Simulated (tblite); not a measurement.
# CH5ClGaN (SMILES C[NH][GaH][Cl]): GFN1-xTB (GBSA methanol)

What is the vertical singlet–triplet gap of CH5ClGaN at GFN1-xTB (GBSA methanol)? The job is set up through a Python script.

The results are computed with tblite 0.8.0.

2 further runs of the same task are left out: 2 set aside as unsound or not needed.

### Step 1. The system as given

CH5ClGaN has 9 atoms, charge 0, and is taken as a singlet. As SMILES, `C[NH][GaH][Cl]`. Geometry: a GFN2-xTB relaxation, a rough one for these elements and not checked as a minimum. This is one conformer, not always the lowest.

Bond lengths: C1–N2 1.461 Å, N2–Ga3 1.826 Å, Ga3–Cl4 2.073 Å, C1–H5 1.094 Å, C1–H6 1.093 Å, C1–H7 1.094 Å, N2–H8 1.015 Å, Ga3–H9 1.546 Å. Some angles: C1–N2–Ga3 126.1°, N2–Ga3–Cl4 120.5°, C1–N2–H8 111.7°, Ga3–N2–H8 122.2°, N2–C1–H5 111.5°, N2–C1–H6 108.4°, N2–C1–H7 111.5°, N2–Ga3–H9 115.0°, Cl4–Ga3–H9 124.5°, H5–C1–H6 108.4°.

### Step 2. Energy and one-electron properties at GFN1-xTB (GBSA methanol)

Contents of job.py:

```python
"""GFN1-xTB single point with population analysis"""
import json
import numpy as np
from tblite.interface import Calculator

symbols = ["C", "N", "Ga", "Cl", "H", "H", "H", "H", "H"]
numbers = np.array([6, 7, 31, 17, 1, 1, 1, 1, 1])
positions = np.array([  # bohr
    [-0.251126, 2.459403, 0.511360],
    [-0.904347, -0.222780, 0.534604],
    [0.890628, -2.765217, -0.953537],
    [-0.348730, -6.474013, -0.721403],
    [-1.727871, 3.589894, -0.393044],
    [1.498496, 2.694258, -0.560682],
    [0.056030, 3.181316, 2.424538],
    [-2.533801, -0.546509, 1.494509],
    [3.320721, -1.916352, -2.336344],
])

tb = Calculator("GFN1-xTB", numbers, positions, charge=0, uhf=0)
tb.set("verbosity", 0)
tb.add("spin-polarization", 1.0)
tb.add("gbsa-solvation", "methanol")
tb.add("bond-orders")
tb.add("molecular-multipoles")
sp = tb.singlepoint()

thr = 0.3
print(f"total energy: {sp.get('energy') * 2625.4996:.8f} kJ/mol")
eps = np.atleast_2d(sp.get("orbital-energies")) * 27.211386
occ = np.atleast_2d(sp.get("orbital-occupations"))
filled = occ.sum(axis=0) if eps.shape[0] == 1 else occ[0]
homo = np.nonzero(filled > 0.5)[0].max()
print("  MO   occupation   energy/eV")
for i in range(max(0, homo - 4), min(eps.shape[1], homo + 5)):
    print(f"{i + 1:4d} {filled[i]:10.4f} {eps[0, i]:12.4f}")
mu = sp.get("dipole") * 2.541746
print(f"Dipole moment: {np.linalg.norm(mu):.4f} D, components " + " ".join(f"{c:.4f}" for c in mu))
q = sp.get("charges")
print("atom     charge    atomic energy/Eh")
for i, (s, e) in enumerate(zip(symbols, sp.get("energies"))):
    print(f"{s:<2}{i + 1:<3} {q[i]:9.4f} {e:14.6f}")
bo = sp.get("bond-orders")
bo = bo[..., 0] if bo.ndim == 3 else bo
print("Bond orders above {}:".format(thr))
for i in range(len(symbols)):
    for k in range(i):
        if bo[i, k] > thr:
            print(f"  {symbols[k]}{k + 1}-{symbols[i]}{i + 1}  {bo[i, k]:.3f}")
print("traceless quadrupole (xx xy yy xz yz zz, e bohr^2):", np.round(sp.get("quadrupole"), 4))
out = {k: np.asarray(sp.get(k)).tolist() for k in ("energy", "gradient", "charges", "dipole", "orbital-energies", "orbital-occupations", "bond-orders", "energies", "quadrupole")}
out.update(symbols=symbols, positions=(positions * 0.529177210903).tolist())
json.dump(out, open("results.json", "w"))
```

Started as:

```
$ python job.py
```

The program printed:

```text
total energy: -35817.19212355 kJ/mol
  MO   occupation   energy/eV
   8     1.0000     -13.3190
   9     1.0000     -13.2979
  10     1.0000     -12.9155
  11     1.0000     -12.1590
  12     1.0000     -10.4253
  13     0.0000      -5.2818
  14     0.0000      -4.3455
  15     0.0000      -3.8326
  16     0.0000      -2.8856
Dipole moment: 2.2359 D, components -0.1759 2.1909 0.4104
atom     charge    atomic energy/Eh
C 1      0.0716      -2.146290
N 2     -0.5250      -3.297520
Ga3      0.4364      -1.354625
Cl4     -0.1814      -4.296480
H 5      0.0210      -0.515449
H 6      0.0292      -0.513041
H 7      0.0209      -0.515470
H 8      0.2154      -0.473127
H 9     -0.0881      -0.530046
Bond orders above 0.3:
  C1-Ga3  0.981
  C1-Cl4  0.981
  N2-H5  0.865
traceless quadrupole (xx xy yy xz yz zz, e bohr^2): [ 3.9856 -3.1792 -8.9927 -0.7084 -1.4215  5.007 ]
```

It took 0.12 s on 1 thread of Intel Xeon 6975P-C (Granite Rapids), shared host.

Atomic charges (e):

```csv
atom,Mulliken
C1,+0.072
N2,-0.525
Ga3,+0.436
Cl4,-0.181
H5,+0.021
H6,+0.029
H7,+0.021
H8,+0.215
H9,-0.088
```

### Step 3. The triplet, same level

Contents of run.py:

```python
import json
import numpy as np
from tblite.interface import Calculator

symbols = ["C", "N", "Ga", "Cl", "H", "H", "H", "H", "H"]
numbers = np.array([6, 7, 31, 17, 1, 1, 1, 1, 1])
positions = np.array([  # bohr
    [-0.251126, 2.459403, 0.511360],
    [-0.904347, -0.222780, 0.534604],
    [0.890628, -2.765217, -0.953537],
    [-0.348730, -6.474013, -0.721403],
    [-1.727871, 3.589894, -0.393044],
    [1.498496, 2.694258, -0.560682],
    [0.056030, 3.181316, 2.424538],
    [-2.533801, -0.546509, 1.494509],
    [3.320721, -1.916352, -2.336344],
])

calculator = Calculator("GFN1-xTB", numbers, positions, charge=0, uhf=2)
calculator.set("verbosity", 0)
calculator.add("spin-polarization", 1.0)
calculator.add("gbsa-solvation", "methanol")
calculator.add("bond-orders")
calculator.add("molecular-multipoles")
wfn = calculator.singlepoint()

thr = 0.3
print(f"E(total): {wfn.get('energy') * 2625.4996:.8f} kJ/mol")
eps = np.atleast_2d(wfn.get("orbital-energies")) * 27.211386
occ = np.atleast_2d(wfn.get("orbital-occupations"))
filled = occ.sum(axis=0) if eps.shape[0] == 1 else occ[0]
homo = np.nonzero(filled > 0.5)[0].max()
print(f"HOMO {eps[0, homo]:.4f} eV")
if homo + 1 < eps.shape[1]:
    print(f"LUMO {eps[0, homo + 1]:.4f} eV, gap {eps[0, homo + 1] - eps[0, homo]:.4f} eV")
mu = wfn.get("dipole") * 2.541746
print(f"Dipole moment: {np.linalg.norm(mu):.4f} D, components " + " ".join(f"{c:.4f}" for c in mu))
q = wfn.get("charges")
print("atom     charge    atomic energy/Eh")
for i, (s, e) in enumerate(zip(symbols, wfn.get("energies"))):
    print(f"{s:<2}{i + 1:<3} {q[i]:9.4f} {e:14.6f}")
bo = wfn.get("bond-orders")
bo = bo[..., 0] if bo.ndim == 3 else bo
print("Wiberg-Mayer bond orders above {}:".format(thr))
for i in range(len(symbols)):
    for k in range(i):
        if bo[i, k] > thr:
            print(f"  {symbols[k]}{k + 1}-{symbols[i]}{i + 1}  {bo[i, k]:.3f}")
print("traceless quadrupole (xx xy yy xz yz zz, e bohr^2):", np.round(wfn.get("quadrupole"), 4))
out = {k: np.asarray(wfn.get(k)).tolist() for k in ("energy", "gradient", "charges", "dipole", "orbital-energies", "orbital-occupations", "bond-orders", "energies", "quadrupole")}
out.update(symbols=symbols, positions=(positions * 0.529177210903).tolist())
json.dump(out, open("results.json", "w"))
```

Started as:

```
$ python run.py
```

The program printed:

```text
E(total): -35263.99910122 kJ/mol
HOMO -5.1427 eV
LUMO -4.4070 eV, gap 0.7357 eV
Dipole moment: 10.6394 D, components -3.3013 9.5049 3.4573
atom     charge    atomic energy/Eh
C 1      0.0474      -2.150619
N 2     -0.2219      -3.178888
Ga3      0.2636      -1.293720
Cl4     -0.3690      -4.327696
H 5      0.0876      -0.488651
H 6      0.0522      -0.501286
H 7      0.0883      -0.488319
H 8      0.2428      -0.456514
H 9     -0.1910      -0.545655
Wiberg-Mayer bond orders above 0.3:
  C1-Ga3  0.926
  C1-Cl4  0.925
  N2-H5  0.880
traceless quadrupole (xx xy yy xz yz zz, e bohr^2): [  8.7986  -0.22   -18.7164   2.1369  -8.6096   9.9178]
```

Run time: 0.1 s. Hardware: 1 thread of Intel Xeon 6975P-C (Granite Rapids), shared host.

Atomic charges (e):

```csv
atom,Mulliken
C1,+0.047
N2,-0.222
Ga3,+0.264
Cl4,-0.369
H5,+0.088
H6,+0.052
H7,+0.088
H8,+0.243
H9,-0.191
```

### Step 4. What came out

Level: GFN1-xTB (GBSA methanol).

| quantity | value |
| --- | --- |
| singlet: total energy | -13.64205 Eh |
| singlet: dipole moment | 2.24 D |
| singlet: HOMO energy | -10.43 eV |
| singlet: LUMO energy | -5.28 eV |
| singlet: HOMO–LUMO gap | 5.14 eV |
| singlet: largest force on an atom | 1.600 eV/Å |
| triplet: total energy | -13.43135 Eh |
| triplet: dipole moment | 10.64 D |
| triplet: HOMO energy (as the program lists it) | -5.14 eV |
| triplet: LUMO energy (as the program lists it) | -4.41 eV |
| triplet: largest force on an atom | 6.649 eV/Å |
| vertical energy of the triplet above the singlet | 5.733 eV |

What this shows: At this shape the triplet lies 5.73 eV (553 kJ/mol) above the singlet. The largest force (singlet) is 1.60 eV/Å: the shape isn't a stationary point for this species at this level. Mulliken charges (singlet) run from -0.53 on N2 to +0.44 on Ga3.
